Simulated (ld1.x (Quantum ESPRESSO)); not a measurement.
# Palladium: generating and testing an ultrasoft potential

Aim: build the potential from the settings below, then test how well it stands in for the atom: other configurations, scattering, ghost states and the plane-wave cutoff that it needs.

Program: ld1.x (Quantum ESPRESSO) 7.5. Reference atom: PBE, scalar-relativistic, spherical and spin-unpolarised. All values are calculated.

**1. Starting point**

Typed settings, in words:

- element: palladium (Pd, Z = 46)
- type: ultrasoft
- frozen core: [Kr]
- valence charge: 10
- reference configuration: 4d10 5s0 5p0
- partial waves: 5s (bound, empty): rcut 2.65, rcutus 2.95 bohr; 5s channel at 0.1 Ry: rcut 2.65, rcutus 2.95 bohr; 5p (bound, empty): rcut 3.15, rcutus 3.65 bohr; 5p channel at 0.85 Ry: rcut 3.15, rcutus 3.65 bohr; 4d (bound): rcut 1.60, rcutus 2.10 bohr; 4d channel at 2.65 Ry: rcut 1.60, rcutus 2.10 bohr
- local potential: all-electron potential smoothed inside 1.95 bohr (lloc = -1)
- core correction: not asked for
- augmentation charge: built from norm-conserving waves at rcut, not smoothed further

The nodes and maxima of the atom's own shells, from an earlier all-electron run, set the scale for the radii.

All-electron outer shells of the reference configuration (PBE, scalar-relativistic, ld1.x):

```tsv
shell	level (eV)	outermost node (bohr)	outermost maximum (bohr)
4s	-85.33	0.45	0.85
4p	-51.20	0.46	0.91
4d	-4.05	0.45	1.10
5s	-3.32	1.15	2.67
5p	-0.31	1.32	4.52
```

**2. Generating the potential**

Pd.in

```
 &input
   title='Pd', zed=46., rel=1, dft='PBE', iswitch=3,
   config='[Kr] 4d10 5s0 5p0',
   nld=3, rlderiv=3.95, eminld=-2.0, emaxld=5.0, deld=0.02
 /
 &inputp
   pseudotype=3, tm=.true., lloc=-1, rcloc=1.95,
   nlcc=.false.,
   file_pseudopw='Pd.UPF', file_wfcaegen='ae.wfc', file_wfcncgen='nc.wfc', file_beta='beta', file_chi='chi', file_wfcusgen='us.wfc'
 /
6
5S  1  0   0.00   0.00  2.65  2.95  0.0
5S  1  0   0.00   0.10  2.65  2.95  0.0
5P  2  1   0.00   0.00  3.15  3.65  0.0
5P  2  1   0.00   0.85  3.15  3.65  0.0
4D  3  2  10.00   0.00  1.60  2.10  0.0
4D  3  2   0.00   2.65  1.60  2.10  0.0
 &test
   configts(1)='4d10 5s0 5p0'
 /
```

Launch:

```console
$ ld1.x < Pd.in > Pd.out
```

The output, Pd.out (without the banner and most projector matrices):

```text
     Program LD1 v.7.5
     --------------------------- All-electron run ----------------------------

     Pd
     scalar relativistic calculation

     atomic number is 46.00
     dft =PBE   lsd =0 sic =0 latt =0  beta=0.20 tr2=1.0E-14
     Exchange-correlation= PBE
                           (   1   4   3   4   0   0   0)
     mesh =1235 r(mesh) =  99.12271 a.u. xmin = -7.00 dx = 0.01250
     1 Ry =  13.60569312 eV, c = 137.03599908

     n l     nl                  e(Ry)          e(Ha)          e(eV)
     1 0     1S 1( 2.00)     -1776.1962      -888.0981    -24166.3802
     2 0     2S 1( 2.00)      -259.3229      -129.6615     -3528.2678
     2 1     2P 1( 6.00)      -232.4914      -116.2457     -3163.2072
     3 0     3S 1( 2.00)       -46.7496       -23.3748      -636.0611
     3 1     3P 1( 6.00)       -37.9302       -18.9651      -516.0664
     4 0     4S 1( 2.00)        -6.2717        -3.1359       -85.3312
     4 1     4P 1( 6.00)        -3.7630        -1.8815       -51.1986
     3 2     3D 1(10.00)       -23.9242       -11.9621      -325.5048
     4 2     4D 1(10.00)        -0.2975        -0.1487        -4.0476
     5 0     5S 1( 0.00)        -0.2441        -0.1221        -3.3218
     5 1     5P 1( 0.00)        -0.0230        -0.0115        -0.3132

     final scf error:  7.7E-16 reached in  27 iterations

     Etot =  -10091.788518 Ry,   -5045.894259 Ha, -137305.777636 eV

     Ekin =   10467.765978 Ry,    5233.882989 Ha,  142421.211579 eV
     Encl =  -24386.667587 Ry,  -12193.333794 Ha, -331797.515482 eV
     Eh   =    4114.946448 Ry,    2057.473224 Ha,   55986.698584 eV
     Exc  =    -287.833356 Ry,    -143.916678 Ha,   -3916.172318 eV

     normalization and overlap integrals

     s(1S/1S) =  1.000000  <r> =   0.0319  <r2> =    0.0014  r(max) =   0.0207
     s(2S/2S) =  1.000000  <r> =   0.1383  <r2> =    0.0226  r(max) =   0.1175
     s(2P/2P) =  1.000000  <r> =   0.1206  <r2> =    0.0178  r(max) =   0.0938
     s(3S/3S) =  1.000000  <r> =   0.3793  <r2> =    0.1646  r(max) =   0.3401
     s(3P/3P) =  1.000000  <r> =   0.3787  <r2> =    0.1666  r(max) =   0.3358
     s(4S/4S) =  1.000000  <r> =   0.9469  <r2> =    1.0171  r(max) =   0.8469
     s(4P/4P) =  1.000000  <r> =   1.0444  <r2> =    1.2533  r(max) =   0.9129
     s(3D/3D) =  1.000000  <r> =   0.3576  <r2> =    0.1526  r(max) =   0.2819
     s(4D/4D) =  1.000000  <r> =   1.5904  <r2> =    3.2563  r(max) =   1.1012
     s(5S/5S) =  1.000000  <r> =   3.4552  <r2> =   14.0373  r(max) =   2.6748
     s(5P/5P) =  1.000000  <r> =   6.4137  <r2> =   52.0723  r(max) =   4.5216

     ------------------------ End of All-electron run ------------------------

     --------------------- Generating US pseudopotential ---------------------

      Generating local potential from pseudized AE potential:
      Matching radius rcloc =   1.9500

      Local pseudo, rcloc= 1.957 Estimated cut-off energy=     6.64 Ry

      Wfc   5S  rcut= 2.642  Using Troullier-Martins method
      Wfc-us  5S rcutus= 2.919  Estimated cut-off energy=     5.33 Ry

      Wfc   5S  rcut= 2.642  Using Troullier-Martins method
      Wfc-us  5S rcutus= 2.919  Estimated cut-off energy=     5.99 Ry

      Wfc   5P  rcut= 3.147  Using Troullier-Martins method
      Wfc-us  5P rcutus= 3.656  Estimated cut-off energy=     5.48 Ry

      Wfc   5P  rcut= 3.147  Using Troullier-Martins method
      Wfc-us  5P rcutus= 3.656  Estimated cut-off energy=     8.04 Ry

      Wfc   4D  rcut= 1.602  Using Troullier-Martins method
      Wfc-us  4D rcutus= 2.109  Estimated cut-off energy=    26.25 Ry

      Wfc   4D  rcut= 1.602  Using Troullier-Martins method
      Wfc-us  4D rcutus= 2.109  Estimated cut-off energy=    22.38 Ry

     ------------------- End of pseudopotential generation -------------------

     [... the all-electron block is printed once more ...]


     Computing logarithmic derivative in   3.96548
     Computing logarithmic derivative in   3.96548
     Computing the partial wave expansion
     R is outside the sphere for l=    0 j= 0.00
     R is outside the sphere for l=    0 j= 0.00
     R is outside the sphere for l=    1 j= 0.00
     R is outside the sphere for l=    1 j= 0.00
     R is outside the sphere for l=    2 j= 0.00
     R is outside the sphere for l=    2 j= 0.00

     ---------------------- Testing the pseudopotential ----------------------

     Pd
     scalar relativistic calculation

     atomic number is 46.00   valence charge is 10.00
     dft =PBE   lsd =0 sic =0 latt =0  beta=0.20 tr2=1.0E-14
     mesh =1235 r(mesh) =  99.12271 xmin = -7.00 dx = 0.01250

     n l     nl             e AE (Ry)        e PS (Ry)    De AE-PS (Ry)
     3 2     4D   1(10.00)       -0.29749       -0.29749        0.00000
     1 0     5S   1( 0.00)       -0.24415       -0.24415        0.00000
     2 1     5P   1( 0.00)       -0.02302       -0.02302       -0.00000

     eps = 5.4E-15  iter =  4

     Etot =  -10091.788518 Ry,   -5045.894259 Ha, -137305.777636 eV
     Etotps =   -58.040742 Ry,     -29.020371 Ha,    -789.684530 eV

     Ekin =      24.140365 Ry,      12.070182 Ha,     328.446396 eV
     Encl =    -142.045268 Ry,     -71.022634 Ha,   -1932.624326 eV
     Ehrt =      58.023226 Ry,      29.011613 Ha,     789.446212 eV
     Ecxc =      -9.959809 Ry,      -4.979905 Ha,    -135.510111 eV
     Epseu=      11.800744 Ry,       5.900372 Ha,     160.557299 eV

     ---------------------- End of pseudopotential test ----------------------
```

Run time: 1.9 s. Hardware: 1 thread of Neoverse-V1, shared host. (Generation and the later configuration tests together.)

All-electron and pseudo partial waves u(r) = r·R(r), from the program's wave files:

```csv
r (bohr),5p AE,5p PS
0.182,0.0358,0.0030
0.365,0.0475,0.0120
0.548,-0.0580,0.0265
0.730,-0.1167,0.0458
0.912,-0.1126,0.0691
1.095,-0.0703,0.0955
1.277,-0.0130,0.1238
1.460,0.0468,0.1532
1.642,0.1026,0.1824
1.825,0.1528,0.2110
2.007,0.1963,0.2378
2.190,0.2340,0.2628
2.372,0.2660,0.2853
2.555,0.2932,0.3056
2.738,0.3160,0.3234
2.920,0.3350,0.3390
3.102,0.3506,0.3524
3.285,0.3635,0.3640
3.468,0.3738,0.3739
3.650,0.3819,0.3819
3.832,0.3880,0.3880
4.015,0.3924,0.3924
4.198,0.3953,0.3953
4.380,0.3968,0.3968
4.562,0.3970,0.3970
4.745,0.3961,0.3961
```

**3. Transferability test**

Pd.test.in

```
 &input
   title='Pd', zed=46., rel=1, dft='PBE', iswitch=2,
   config='[Kr] 4d10 5s0 5p0'
 /
 &test
   file_pseudo='Pd.UPF', nconf=8,
   configts(1)='4d10 5s0 5p0',
   configts(2)='4d9 5s0 5p0',
   configts(3)='4d8 5s0 5p0',
   configts(4)='4d7 5s0 5p0',
   configts(5)='4d8 5s1 5p0',
   configts(6)='4d9 5s1 5p0',
   configts(7)='4d9 5s0 5p1',
   configts(8)='4d6 5s0 5p0'
 /
```

Launch:

```console
$ ld1.x < Pd.test.in > Pd.test.out
```

Pd.test.out, the pseudopotential blocks:

```text
     ---------------------- Testing the pseudopotential ----------------------

     Pd
     scalar relativistic calculation

     atomic number is 46.00   valence charge is 10.00
     dft =PBE   lsd =0 sic =0 latt =0  beta=0.20 tr2=1.0E-14
     mesh =1235 r(mesh) =  99.12271 xmin = -7.00 dx = 0.01250

     n l     nl             e AE (Ry)        e PS (Ry)    De AE-PS (Ry)
     3 2     4D   1(10.00)       -0.29749       -0.29749        0.00000
     1 0     5S   1( 0.00)       -0.24415       -0.24415        0.00000
     2 1     5P   1( 0.00)       -0.02302       -0.02302       -0.00000

     eps = 5.4E-15  iter =  4

     Etot =  -10091.788518 Ry,   -5045.894259 Ha, -137305.777636 eV
     Etotps =   -58.040742 Ry,     -29.020371 Ha,    -789.684530 eV

     Ekin =      24.140365 Ry,      12.070182 Ha,     328.446396 eV
     Encl =    -142.045268 Ry,     -71.022634 Ha,   -1932.624326 eV
     Ehrt =      58.023226 Ry,      29.011613 Ha,     789.446212 eV
     Ecxc =      -9.959809 Ry,      -4.979905 Ha,    -135.510111 eV
     Epseu=      11.800744 Ry,       5.900372 Ha,     160.557299 eV

     ---------------------- End of pseudopotential test ----------------------

     ---------------------- Testing the pseudopotential ----------------------

     Pd
     [...]
     n l     nl             e AE (Ry)        e PS (Ry)    De AE-PS (Ry)
     3 2     4D   1( 9.00)       -1.07411       -1.10878        0.03467  !
     1 0     5S   1( 0.00)       -0.81158       -0.81011       -0.00147
     2 1     5P   1( 0.00)       -0.45944       -0.45679       -0.00265

     eps = 7.4E-15  iter = 38

     Etot =  -10091.118567 Ry,   -5045.559283 Ha, -137296.662487 eV
     Etotps =   -57.355840 Ry,     -28.677920 Ha,    -780.365964 eV
     dEtot_ae =       0.669951 Ry
     dEtot_ps =       0.684902 Ry,   Delta E=      -0.014951 Ry

     [...]
     ---------------------- End of pseudopotential test ----------------------

     ---------------------- Testing the pseudopotential ----------------------

     Pd
     [...]
     n l     nl             e AE (Ry)        e PS (Ry)    De AE-PS (Ry)
     3 2     4D   1( 8.00)       -2.00839       -2.08456        0.07617  !
     1 0     5S   1( 0.00)       -1.48819       -1.48707       -0.00112
     2 1     5P   1( 0.00)       -1.03472       -1.03526        0.00055

     eps = 2.0E-15  iter = 12

     Etot =  -10089.588436 Ry,   -5044.794218 Ha, -137275.843995 eV
     Etotps =   -55.768791 Ry,     -27.884396 Ha,    -758.773061 eV
     dEtot_ae =       2.200082 Ry
     dEtot_ps =       2.271951 Ry,   Delta E=      -0.071869 Ry

     [...]
     ---------------------- End of pseudopotential test ----------------------

     ---------------------- Testing the pseudopotential ----------------------

     Pd
     [...]
     n l     nl             e AE (Ry)        e PS (Ry)    De AE-PS (Ry)
     3 2     4D   1( 7.00)       -3.06040       -3.15115        0.09075  !
     1 0     5S   1( 0.00)       -2.24747       -2.23777       -0.00970  !
     2 1     5P   1( 0.00)       -1.70442       -1.72368        0.01926  !

     eps = 8.2E-15  iter = 10

     Etot =  -10087.063043 Ry,   -5043.531521 Ha, -137241.484272 eV
     Etotps =   -53.157741 Ry,     -26.578871 Ha,    -723.247915 eV
     dEtot_ae =       4.725475 Ry
     dEtot_ps =       4.883001 Ry,   Delta E=      -0.157526 Ry

     [...]
     ---------------------- End of pseudopotential test ----------------------
```

4 tests gave no usable energy difference (4d8 5s1 5p0; 4d9 5s1 5p0; 4d9 5s0 5p1; 4d6 5s0 5p0); the test run stopped with "negative rho".

The tests as a table, with energies relative to 4d10 5s0 5p0. The frozen-core shift comes from a second all-electron run, not shown, with the core orbitals held at their reference shape; it is that run's ΔE less the relaxed one.

```tsv
valence configuration	charge	ΔE all-electron (eV)	error AE − PS (meV)	frozen-core shift (meV)
4d9 5s0 5p0	+1	9.115	-203	+18
4d8 5s0 5p0	+2	29.934	-978	+151
4d7 5s0 5p0	+3	64.293	-2143	+563
```

**4. Logarithmic derivatives**

Taken from the files of the generation run. The phase is arctan(r·u′/u) with u = r·R, unwrapped, with energies in Ry. A pole is an energy at which the radial function vanishes at the test radius. The pseudo phase is shifted by a multiple of π to meet the all-electron one at the reference energy. Levels narrower than the energy grid can be missing from the poles. The last column is the largest difference on the grid between −1 and +1 Ry.

```tsv
channel	radius (bohr)	reference (Ry)	poles AE	poles PS	window around the reference with phases within 0.05 rad (Ry)	largest difference near zero (rad)
s	3.96	-0.24	0.17, 3.36	0.17, 3.39	the whole range	0.001
p	3.96	-0.02	0.79, 4.15	0.79, 2.94, 4.85	below 1.9	0.000
d	3.96	-0.30	-0.26, 1.99	-0.26, 2.37, 4.88	below 0.3	0.501
```

Phases (rad) along the scan:

```csv
E (Ry),d AE,d PS,s AE,s PS
-2.00,1.399,1.400,1.376,1.376
-1.52,1.376,1.377,1.338,1.338
-1.04,1.339,1.340,1.260,1.259
-0.56,1.246,1.249,0.937,0.936
-0.08,-1.835,-1.826,-1.343,-1.343
0.40,-2.148,-2.086,-1.668,-1.668
0.88,-3.713,-3.212,-1.849,-1.848
1.36,-4.511,-4.380,-2.412,-2.400
1.84,-4.681,-4.608,-4.195,-4.181
2.32,-4.775,-4.705,-4.539,-4.534
2.80,-4.879,-4.780,-4.645,-4.642
3.28,-5.146,-4.891,-4.705,-4.702
3.76,-7.014,-5.710,-4.751,-4.748
4.24,-7.636,-7.682,-4.801,-4.798
4.72,-7.758,-7.828,-4.875,-4.874
```

**5. Plane-wave convergence, by spherical Bessel functions**

This step uses the generator's waves and projectors in a separate script. Basis: spherical Bessel functions vanishing at 20 bohr, q² up to the cutoff; potential fixed at the reference.

Even at 400 Ry an occupied level stays 207 mRy from its reference, so no cutoffs are read; the levels have long settled, so the basis size isn't the cause: the level found isn't the valence state, or the test fails for this file. The ghost test is not conclusive.

**6. What came out**

```
                                                quantity                                          value
                                                 cutoffs                                 not determined
                                            bound ghosts                                 not determined
                            largest test error (AE − PS)  -2143 meV, for 4d7 5s0 5p0 (4 tests unsolved)
largest phase difference near zero energy, channels read                                      0.501 rad
         lowest eigenvalue of the overlap (Bessel basis)                                      0.258 (s)
```

What this shows: The worst unpolarised test, 4d7 5s0 5p0, is off by 2143 meV on 64.3 eV; by total energies transferability rates as poor. That test lies far up in energy; among those under 40 eV, nearer to bonding, the largest error is 978 meV. The test run broke off, so later configurations gave nothing; the verdict rests on few tests. Even at 400 Ry an occupied level stays 207 mRy from its reference, so no cutoffs are read; the levels have long settled, so the basis size isn't the cause: the level found isn't the valence state, or the test fails for this file. Ghosts could not be judged. Near zero energy the largest phase difference among the channels read is 0.50 rad, in the d channel. These are tests on the free atom; a crystal test is still owed.
